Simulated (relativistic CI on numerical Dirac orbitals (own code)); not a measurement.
# At³⁺: one ion under different settings

How much do the settings matter for At³⁺? One ion, several inputs.

The numbers are computed with relativistic CI on numerical Dirac orbitals (own code) version 3 (Dirac-Coulomb-Breit CI, KLI orbitals optimised for each configuration, model QED (radiative potential, 1s self-energy scaled to tabulated hydrogen-like ionisation energies), numerical settings as typed), except any that are marked as measured or tabulated.

## 1. The atom as given

```
ion            : At³⁺ (At IV)
nuclear charge : 85
electrons      : 82
isotope        : A = 210
```

## 2. Usual settings

Settings of the run:

```ini
atom At  Z=85  charge=3  electrons=82
nucleus A=210  rms_radius_fm=5.5391
hamiltonian dirac-coulomb  breit=on  qed=on  c_scale=1
orbitals kli  potential=per-configuration
slater_scale 1
correlation none
mixing on
grid step=0.0125 r_max=64.9
scf mixing=0.4 start=green max_iterations=150 tolerance=2e-08 node_fill=0.05
configurations
  [Xe] 4f14 5d10 6s2 6p2
  [Xe] 4f14 5d10 6s 6p3
  [Xe] 4f14 5d10 6s2 6p 6d
end
```

Command:

```
python run_levels.py task.json out
```

task.json lists these runs, among others, and the program works through them in turn.

From the run's result record (rounded, not every field):

```text
status: converged
levels [i, E_cm, J2, conf, term, w_term, w_jj]:
  - [0, 0, 0, "6s2 6p2", "3P", 0.8129, 0.972]
  - [1, 25678.925, 2, "6s2 6p2", "3P", 1, 1]
  - [2, 32275.733, 4, "6s2 6p2", "1D", 0.5013, 0.9718]
  - [3, 64058.758, 4, "6s2 6p2", "3P", 0.5013, 0.9718]
  - [4, 80276.291, 0, "6s2 6p2", "1S", 0.8129, 0.972]
  - [5, 103190.61, 4, "6s 6p3", "5S*", 0.7314, 0.6776]
  - [6, 123906.07, 2, "6s 6p3", "3D*", 0.5049, 0.5345]
  - [7, 129154.75, 4, "6s 6p3", "3D*", 0.3959, 0.5597]
  - [8, 134704.47, 4, "6s2 6p 6d", "3F*", 0.6198, 0.9268]
  - [9, 138039.56, 6, "6s 6p3", "3D*", 0.4878, 0.4878]
  - [10, 152234.04, 6, "6s2 6p 6d", "3F*", 0.5942, 0.4586]
  - [11, 153068.27, 4, "6s 6p3", "3D*", 0.2962, 0.3913]
  - [12, 154370.92, 0, "6s 6p3", "3P*", 0.8039, 0.8039]
  - [13, 156346.61, 2, "6s 6p3", "3P*", 0.4834, 0.3487]
  - "... 13 more rows left out ..."
total_energy [Ha]: -22860.191976
n_levels_all: 27
overlap: 1.37835e-11
scf_iterations: [12, 12, 12]
orbital_energies [Ha]: {"1s": -3513.66, "2s": -637.254, "2p1/2": -612.994, "2p3/2": -517.701, "3s": -156.401, "3p1/2": -145.375, "3p3/2": -123.896, "3d3/2": -105.899, "3d5/2": -101.384, "4s": -37.9061, "4p1/2": -33.0539, "4p3/2": -27.6948, "4d3/2": -19.8186, "4d5/2": -18.8182, "4f5/2": -8.55647, "4f7/2": -8.31866, "5s": -8.04872, "5p1/2": -6.32006, "5p3/2": -5.23819, "5d3/2": -2.77575, "5d5/2": -2.63288, "6s": -1.87829, "6p1/2": -1.45122, "6p3/2": -1.30209}
configurations [conf, odd, states, E_av_Ha, breit_Ha, qed_Ha]:
  - ["6s2 6p2", 0, 15, -22907.66688, 28.15, 19.51]
  - ["6s 6p3", 1, 40, -22907.12474, 28.15, 19.51]
  - ["6s2 6p 6d", 1, 60, -22907.08719, 28.15, 19.51]
scf_steps of the first configuration [iteration, E_Ha, residual, outer_eigenvalue_Ha]:
  - [1, -22849.4153, 3.67, -2.295]
  - [2, -22902.55084, 1.06, -1.538]
  - [3, -22907.33276, 0.276, -1.311]
  - [4, -22907.62481, 0.147, -1.327]
  - [5, -22907.66666, 0.00982, -1.303]
  - [6, -22907.6658, 0.00638, -1.301]
  - [7, -22907.66677, 0.000629, -1.302]
  - [8, -22907.66693, 0.000341, -1.302]
  - [9, -22907.66688, 5.97e-06, -1.302]
  - [10, -22907.66688, 4e-06, -1.302]
  - [11, -22907.66688, 9.54e-08, -1.302]
  - [12, -22907.66688, 8.79e-09, -1.302]
```

It took 0.57 s on 1 thread of Neoverse-N1, shared host.

## 3. Start potential previous

Changes to the settings of step 2:

```diff
@@ -8,3 +8,3 @@
 grid step=0.0125 r_max=64.9
-scf mixing=0.4 start=green max_iterations=150 tolerance=2e-08 node_fill=0.05
+scf mixing=0.4 start=previous max_iterations=150 tolerance=2e-08 node_fill=0.05
 configurations
```

Result record:

```text
status: converged
levels [i, E_cm, J2, conf, term, w_term]:
  - [0, 0, 0, "6s2 6p2", "3P", 0.8129]
  - [1, 25678.925, 2, "6s2 6p2", "3P", 1]
  - [2, 32275.733, 4, "6s2 6p2", "1D", 0.5013]
  - [3, 64058.758, 4, "6s2 6p2", "3P", 0.5013]
  - [4, 80276.291, 0, "6s2 6p2", "1S", 0.8129]
  - [5, 103190.61, 4, "6s 6p3", "5S*", 0.7314]
  - [6, 123906.07, 2, "6s 6p3", "3D*", 0.5049]
  - [7, 129154.75, 4, "6s 6p3", "3D*", 0.3959]
  - "... 19 more rows left out ..."
total_energy [Ha]: -22860.191976
n_levels_all: 27
overlap: 1.37848e-11
scf_iterations: [12, 10, 10]
orbital_energies [Ha]: {"1s": -3513.66, "2s": -637.254, "2p1/2": -612.994, "2p3/2": -517.701, "3s": -156.401, "3p1/2": -145.375, "3p3/2": -123.896, "3d3/2": -105.899, "3d5/2": -101.384, "4s": -37.9061, "4p1/2": -33.0539, "4p3/2": -27.6948, "4d3/2": -19.8186, "4d5/2": -18.8182, "4f5/2": -8.55647, "4f7/2": -8.31866, "5s": -8.04872, "5p1/2": -6.32006, "5p3/2": -5.23819, "5d3/2": -2.77575, "5d5/2": -2.63288, "6s": -1.87829, "6p1/2": -1.45122, "6p3/2": -1.30209}
configurations [conf, odd, states, E_av_Ha, breit_Ha, qed_Ha]:
  - ["6s2 6p2", 0, 15, -22907.66688, 28.15, 19.51]
  - ["6s 6p3", 1, 40, -22907.12474, 28.15, 19.51]
  - ["6s2 6p 6d", 1, 60, -22907.08719, 28.15, 19.51]
scf_steps of the first configuration [iteration, E_Ha, residual, outer_eigenvalue_Ha]:
  - [1, -22905.95035, 0.647, -1.047]
  - [2, -22907.35652, 0.227, -1.192]
  - [3, -22907.64614, 0.0545, -1.291]
  - [4, -22907.66435, 0.0149, -1.309]
  - [5, -22907.66709, 0.0042, -1.306]
  - [6, -22907.66647, 0.00362, -1.3]
  - [7, -22907.66686, 0.000143, -1.302]
  - [8, -22907.66687, 3.82e-05, -1.302]
  - [9, -22907.66688, 2.12e-06, -1.302]
  - [10, -22907.66688, 2.06e-07, -1.302]
  - [11, -22907.66688, 2.01e-08, -1.302]
  - [12, -22907.66688, 5.16e-10, -1.302]
```

Run time: 0.52 s. Hardware: 1 thread of Neoverse-N1, shared host.

## 4. Iteration limit 20

Changes to the settings of step 3:

```diff
@@ -8,3 +8,3 @@
 grid step=0.0125 r_max=64.9
-scf mixing=0.4 start=previous max_iterations=150 tolerance=2e-08 node_fill=0.05
+scf mixing=0.4 start=green max_iterations=20 tolerance=2e-08 node_fill=0.05
 configurations
```

Result record:

```text
status: converged
levels [i, E_cm, J2, conf, term, w_term]:
  - [0, 0, 0, "6s2 6p2", "3P", 0.8129]
  - [1, 25678.925, 2, "6s2 6p2", "3P", 1]
  - [2, 32275.733, 4, "6s2 6p2", "1D", 0.5013]
  - [3, 64058.758, 4, "6s2 6p2", "3P", 0.5013]
  - [4, 80276.291, 0, "6s2 6p2", "1S", 0.8129]
  - [5, 103190.61, 4, "6s 6p3", "5S*", 0.7314]
  - [6, 123906.07, 2, "6s 6p3", "3D*", 0.5049]
  - [7, 129154.75, 4, "6s 6p3", "3D*", 0.3959]
  - "... 19 more rows left out ..."
total_energy [Ha]: -22860.191976
n_levels_all: 27
overlap: 1.37835e-11
scf_iterations: [12, 12, 12]
orbital_energies [Ha]: {"1s": -3513.66, "2s": -637.254, "2p1/2": -612.994, "2p3/2": -517.701, "3s": -156.401, "3p1/2": -145.375, "3p3/2": -123.896, "3d3/2": -105.899, "3d5/2": -101.384, "4s": -37.9061, "4p1/2": -33.0539, "4p3/2": -27.6948, "4d3/2": -19.8186, "4d5/2": -18.8182, "4f5/2": -8.55647, "4f7/2": -8.31866, "5s": -8.04872, "5p1/2": -6.32006, "5p3/2": -5.23819, "5d3/2": -2.77575, "5d5/2": -2.63288, "6s": -1.87829, "6p1/2": -1.45122, "6p3/2": -1.30209}
configurations [conf, odd, states, E_av_Ha, breit_Ha, qed_Ha]:
  - ["6s2 6p2", 0, 15, -22907.66688, 28.15, 19.51]
  - ["6s 6p3", 1, 40, -22907.12474, 28.15, 19.51]
  - ["6s2 6p 6d", 1, 60, -22907.08719, 28.15, 19.51]
scf_steps of the first configuration [iteration, E_Ha, residual, outer_eigenvalue_Ha]:
  - [1, -22849.4153, 3.67, -2.295]
  - [2, -22902.55084, 1.06, -1.538]
  - [3, -22907.33276, 0.276, -1.311]
  - [4, -22907.62481, 0.147, -1.327]
  - [5, -22907.66666, 0.00982, -1.303]
  - [6, -22907.6658, 0.00638, -1.301]
  - [7, -22907.66677, 0.000629, -1.302]
  - [8, -22907.66693, 0.000341, -1.302]
  - [9, -22907.66688, 5.97e-06, -1.302]
  - [10, -22907.66688, 4e-06, -1.302]
  - [11, -22907.66688, 9.54e-08, -1.302]
  - [12, -22907.66688, 8.79e-09, -1.302]
```

Wall time 0.61 s (1 thread of Neoverse-N1, shared host).

## 5. Breit term off, end of the grid 45.43, tolerance 0.0001

Settings of the run:

```ini
atom At  Z=85  charge=3  electrons=82
nucleus A=210  rms_radius_fm=5.5391
hamiltonian dirac-coulomb  breit=off  qed=on  c_scale=1
orbitals kli  potential=per-configuration
slater_scale 1
correlation none
mixing on
grid step=0.0125 r_max=45.43
scf mixing=0.4 start=green max_iterations=150 tolerance=0.0001 node_fill=0.05
configurations
  [Xe] 4f14 5d10 6s2 6p2
  [Xe] 4f14 5d10 6s 6p3
  [Xe] 4f14 5d10 6s2 6p 6d
end
```

Result record:

```text
status: converged
levels [i, E_cm, J2, conf, term, w_term]:
  - [0, 0, 0, "6s2 6p2", "3P", 0.8115]
  - [1, 26088.783, 2, "6s2 6p2", "3P", 1]
  - [2, 32699.097, 4, "6s2 6p2", "1D", 0.5035]
  - [3, 64890.336, 4, "6s2 6p2", "3P", 0.5035]
  - [4, 81093.74, 0, "6s2 6p2", "1S", 0.8115]
  - [5, 103451.93, 4, "6s 6p3", "5S*", 0.7267]
  - [6, 124220.02, 2, "6s 6p3", "3D*", 0.505]
  - [7, 129681.29, 4, "6s 6p3", "3D*", 0.396]
  - "... 19 more rows left out ..."
total_energy [Ha]: -22888.349415
n_levels_all: 27
overlap: 1.37823e-11
scf_iterations: [9, 9, 9]
orbital_energies [Ha]: {"1s": -3513.66, "2s": -637.254, "2p1/2": -612.994, "2p3/2": -517.701, "3s": -156.401, "3p1/2": -145.375, "3p3/2": -123.896, "3d3/2": -105.899, "3d5/2": -101.384, "4s": -37.9061, "4p1/2": -33.0539, "4p3/2": -27.6947, "4d3/2": -19.8186, "4d5/2": -18.8182, "4f5/2": -8.55646, "4f7/2": -8.31866, "5s": -8.04871, "5p1/2": -6.32005, "5p3/2": -5.23818, "5d3/2": -2.77573, "5d5/2": -2.63287, "6s": -1.87828, "6p1/2": -1.45122, "6p3/2": -1.30208}
configurations [conf, odd, states, E_av_Ha, breit_Ha, qed_Ha]:
  - ["6s2 6p2", 0, 15, -22907.66688, 0, 19.51]
  - ["6s 6p3", 1, 40, -22907.12474, 0, 19.51]
  - ["6s2 6p 6d", 1, 60, -22907.08719, 0, 19.51]
scf_steps of the first configuration [iteration, E_Ha, residual, outer_eigenvalue_Ha]:
  - [1, -22849.4153, 3.67, -2.295]
  - [2, -22902.55084, 1.06, -1.538]
  - [3, -22907.33276, 0.276, -1.311]
  - [4, -22907.62481, 0.147, -1.327]
  - [5, -22907.66666, 0.00982, -1.303]
  - [6, -22907.6658, 0.00638, -1.301]
  - [7, -22907.66677, 0.000629, -1.302]
  - [8, -22907.66693, 0.000341, -1.302]
  - [9, -22907.66688, 5.97e-06, -1.302]
```

Wall time 0.44 s (1 thread of Neoverse-N1, shared host).

## 6. Node fill 0.2

Settings of the run:

```ini
atom At  Z=85  charge=3  electrons=82
nucleus A=210  rms_radius_fm=5.5391
hamiltonian dirac-coulomb  breit=on  qed=on  c_scale=1
orbitals kli  potential=per-configuration
slater_scale 1
correlation none
mixing on
grid step=0.0125 r_max=64.9
scf mixing=0.4 start=green max_iterations=150 tolerance=2e-08 node_fill=0.2
configurations
  [Xe] 4f14 5d10 6s2 6p2
  [Xe] 4f14 5d10 6s 6p3
  [Xe] 4f14 5d10 6s2 6p 6d
end
```

Result record:

```text
status: converged
levels [i, E_cm, J2, conf, term, w_term]:
  - [0, 0, 0, "6s2 6p2", "3P", 0.8107]
  - [1, 26209.158, 2, "6s2 6p2", "3P", 1]
  - [2, 32792.725, 4, "6s2 6p2", "1D", 0.5048]
  - [3, 65069.694, 4, "6s2 6p2", "3P", 0.5048]
  - [4, 81186.103, 0, "6s2 6p2", "1S", 0.8107]
  - [5, 103605.77, 4, "6s 6p3", "5S*", 0.7232]
  - [6, 124236.2, 2, "6s 6p3", "3D*", 0.5018]
  - [7, 129765.73, 4, "6s 6p3", "3D*", 0.3905]
  - "... 19 more rows left out ..."
total_energy [Ha]: -22860.199123
n_levels_all: 27
overlap: 1.32094e-11
scf_iterations: [12, 12, 12]
orbital_energies [Ha]: {"1s": -3511.89, "2s": -636.356, "2p1/2": -611.989, "2p3/2": -516.802, "3s": -156.003, "3p1/2": -144.949, "3p3/2": -123.509, "3d3/2": -105.473, "3d5/2": -100.974, "4s": -37.7464, "4p1/2": -32.887, "4p3/2": -27.5419, "4d3/2": -19.6622, "4d5/2": -18.6668, "4f5/2": -8.4173, "4f7/2": -8.18189, "5s": -7.98965, "5p1/2": -6.26457, "5p3/2": -5.19339, "5d3/2": -2.73965, "5d5/2": -2.59876, "6s": -1.86035, "6p1/2": -1.43666, "6p3/2": -1.29029}
configurations [conf, odd, states, E_av_Ha, breit_Ha, qed_Ha]:
  - ["6s2 6p2", 0, 15, -22907.62959, 28.12, 19.51]
  - ["6s 6p3", 1, 40, -22907.0879, 28.12, 19.51]
  - ["6s2 6p 6d", 1, 60, -22907.05033, 28.12, 19.51]
scf_steps of the first configuration [iteration, E_Ha, residual, outer_eigenvalue_Ha]:
  - [1, -22849.4153, 3.73, -2.295]
  - [2, -22903.00891, 1.08, -1.529]
  - [3, -22907.25467, 0.281, -1.3]
  - [4, -22907.6617, 0.153, -1.316]
  - [5, -22907.63133, 0.0104, -1.291]
  - [6, -22907.62577, 0.00694, -1.29]
  - [7, -22907.62937, 0.000425, -1.29]
  - [8, -22907.62978, 0.00038, -1.29]
  - [9, -22907.62959, 5.97e-06, -1.29]
  - [10, -22907.62959, 4.22e-06, -1.29]
  - [11, -22907.62959, 1.1e-07, -1.29]
  - [12, -22907.62959, 9.99e-09, -1.29]
```

It took 0.58 s on 1 thread of Neoverse-N1, shared host.

## 7. Slater scale 5

Changes to the settings of step 6:

```diff
@@ -4,3 +4,3 @@
 orbitals kli  potential=per-configuration
-slater_scale 1
+slater_scale 5
 correlation none
@@ -8,3 +8,3 @@
 grid step=0.0125 r_max=64.9
-scf mixing=0.4 start=green max_iterations=150 tolerance=2e-08 node_fill=0.2
+scf mixing=0.4 start=green max_iterations=57 tolerance=2e-08 node_fill=0.05
 configurations
```

Result record:

```text
status: converged
levels [i, E_cm, J2, conf, term, w_term]:
  - [0, 0, 4, "6s 6p3", "5S*", 0.9817]
  - [1, 62350.457, 0, "6s2 6p2", "3P", 0.9669]
  - [2, 78883.449, 2, "6s2 6p2", "3P", 1]
  - [3, 96578.835, 4, "6s2 6p2", "3P", 0.9066]
  - [4, 111539.24, 2, "6s 6p3", "3D*", 0.6436]
  - [5, 113023.04, 4, "6s 6p3", "3D*", 0.6101]
  - [6, 124956.63, 6, "6s 6p3", "3D*", 0.6537]
  - [7, 151313.41, 4, "6s2 6p2", "1D", 0.9066]
  - "... 19 more rows left out ..."
total_energy [Ha]: -22860.537013
n_levels_all: 27
overlap: 1.37835e-11
scf_iterations: [12, 12, 12]
orbital_energies [Ha]: {"1s": -3513.66, "2s": -637.254, "2p1/2": -612.994, "2p3/2": -517.701, "3s": -156.401, "3p1/2": -145.375, "3p3/2": -123.896, "3d3/2": -105.899, "3d5/2": -101.384, "4s": -37.9061, "4p1/2": -33.0539, "4p3/2": -27.6948, "4d3/2": -19.8186, "4d5/2": -18.8182, "4f5/2": -8.55647, "4f7/2": -8.31866, "5s": -8.04872, "5p1/2": -6.32006, "5p3/2": -5.23819, "5d3/2": -2.77575, "5d5/2": -2.63288, "6s": -1.87829, "6p1/2": -1.45122, "6p3/2": -1.30209}
configurations [conf, odd, states, E_av_Ha, breit_Ha, qed_Ha]:
  - ["6s2 6p2", 0, 15, -22907.66688, 28.15, 19.51]
  - ["6s 6p3", 1, 40, -22907.12474, 28.15, 19.51]
  - ["6s2 6p 6d", 1, 60, -22907.08719, 28.15, 19.51]
scf_steps of the first configuration [iteration, E_Ha, residual, outer_eigenvalue_Ha]:
  - [1, -22849.4153, 3.67, -2.295]
  - [2, -22902.55084, 1.06, -1.538]
  - [3, -22907.33276, 0.276, -1.311]
  - [4, -22907.62481, 0.147, -1.327]
  - [5, -22907.66666, 0.00982, -1.303]
  - [6, -22907.6658, 0.00638, -1.301]
  - [7, -22907.66677, 0.000629, -1.302]
  - [8, -22907.66693, 0.000341, -1.302]
  - [9, -22907.66688, 5.97e-06, -1.302]
  - [10, -22907.66688, 4e-06, -1.302]
  - [11, -22907.66688, 9.54e-08, -1.302]
  - [12, -22907.66688, 8.79e-09, -1.302]
```

Run time: 0.58 s. Hardware: 1 thread of Neoverse-N1, shared host.

This setting is unsound; the numbers are not properties of the ion.

## 8. Comparison

| setting | total energy less usual (Ha) | largest shift of a level among the lowest eight of both runs, same label and place (cm⁻¹) | SCF iterations | time | lowest level | kind of change |
| --- | --- | --- | --- | --- | --- | --- |
| usual | 0 | 0 | 36 | 0.57 s | 6p2 3P0 | - |
| start potential previous | 0 | 0 | 32 | 0.52 s | 6p2 3P0 | numerical |
| iteration limit 20 | 0 | 0 | 36 | 0.61 s | 6p2 3P0 | numerical |
| Breit term off, end of the grid 45.43, tolerance 0.0001 | -28.2 | 832 | 27 | 0.44 s | 6p2 3P0 | model term |
| node fill 0.2 | -0.00715 | 1010 | 36 | 0.58 s | 6p2 3P0 | numerical |
| Slater scale 5 | -0.345 | 166000 | 36 | 0.58 s | 6s 6p3 5S°2 | unsound |

## 9. Outcome

```
                    quantity           value
lowest level, usual settings         6p2 3P0
                total energy  -22860.1920 Ha
            first excitation      25679 cm⁻¹
```

What this shows: The lowest level changes under «Slater scale 5». Among the runs whose levels can be followed, they move most under «Slater scale 5» (unsound), by up to 166000 cm⁻¹. No visible change in the result comes from «start potential previous» or «iteration limit 20». Only the listed configurations are in the model. In a near-neutral ion this small CI can misplace whole configurations by 10,000 cm⁻¹ or more, above all where the count of f electrons changes.
